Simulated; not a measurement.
# Ru2F3: the cost of one run

Method: DFT PBE, scalar-relativistic, plane waves, PAW.

1 further run of the same task is left out (set aside as unsound or not needed).

## 1. The structure to begin with

The structure is trigonal, space group R-3c (No. 167). The conventional cell has a = 5.748 Å, b = 5.748 Å, c = 15.970 Å, α = 90.00°, β = 90.00°, γ = 120.00°. Around Ag (site symmetry 3) lie 6 F at 2.28 to 2.36 Å. F (site symmetry 2) is surrounded by 4 Ag at 2.28 to 2.36 Å.

Coordinates:

```
Ag F
1.0
     2.87382    1.65920    5.32333
    -2.87382    1.65920    5.32333
     0.00000   -3.31840    5.32333
Ag F
4 6
Cartesian
  0.0000 0.0000 13.5345
  0.0000 0.0000 10.4205
  0.0000 0.0000 5.5495
  0.0000 0.0000 2.4355
  0.8870 -1.7821 9.3158
  -1.9868 0.1229 9.3158
  1.0998 1.6592 9.3158
  -1.0998 -1.6592 6.6542
  1.9868 -0.1229 6.6542
  -0.8870 1.7821 6.6542
```

The structure comes from the Materials Project (structure only).

## 2. Substitution of an element, cell strained: Ag → Ru, first probe

The change: Ru takes all sites of Ag, and lengths are scaled by 1.003 as a first guess of the size; strain xx, yy, zz, yz, xz, xy = +5.8, +5.8, -3.2, +0.0, +0.0, +0.0 %; atoms moved by 0.03 Å root mean square, at most 0.04 Å.

Contents of input.yaml:

```yaml
crystal:
  lattice:
    - [3.0481869052, 1.7598715302, 5.1659680447]
    - [-3.0481869052, 1.7598715302, 5.1659680447]
    - [0.0, -3.5197430605, 5.1659680447]
  atoms:
    - { symbol: Ru, position: [0.845040878, 0.845040878, 0.845040878], spin: 1.0 }
    - { symbol: Ru, position: [0.654959122, 0.654959122, 0.654959122], spin: 1.0 }
    - { symbol: Ru, position: [0.345040878, 0.345040878, 0.345040878], spin: 1.0 }
    - { symbol: Ru, position: [0.154959122, 0.154959122, 0.154959122], spin: 1.0 }
    - { symbol: F, position: [0.5548431611, 0.25, 0.9451568389] }
    - { symbol: F, position: [0.25, 0.9451568389, 0.5548431611] }
    - { symbol: F, position: [0.9451568389, 0.5548431611, 0.25] }
    - { symbol: F, position: [0.0548431611, 0.4451568389, 0.75] }
    - { symbol: F, position: [0.75, 0.0548431611, 0.4451568389] }
    - { symbol: F, position: [0.4451568389, 0.75, 0.0548431611] }
basis:
  ecutwfc: 420
kpoints:
  mp_grid: { grid: [6, 6, 6] }
hamiltonian:
  xc: pbe
scf:
  occupations: { method: gaussian, width: 0.1 }
  lower_state_search: "off"
output:
  forces: true
  stress: true
  eigenvalues: true
  populations: true
magnetization:
  spin_polarized: true
```

On the command line:

```sh
dft run input.yaml --threads 2 --pin off --max-ram 3584MiB --backend cpu --events-out ev --progress --plain --runs-dir out
```

**Question.** How long does this run take on 2 threads of Arm Neoverse V2, shared host, and how much memory does it need?

About 35 s, with a peak of 0.76 GiB.
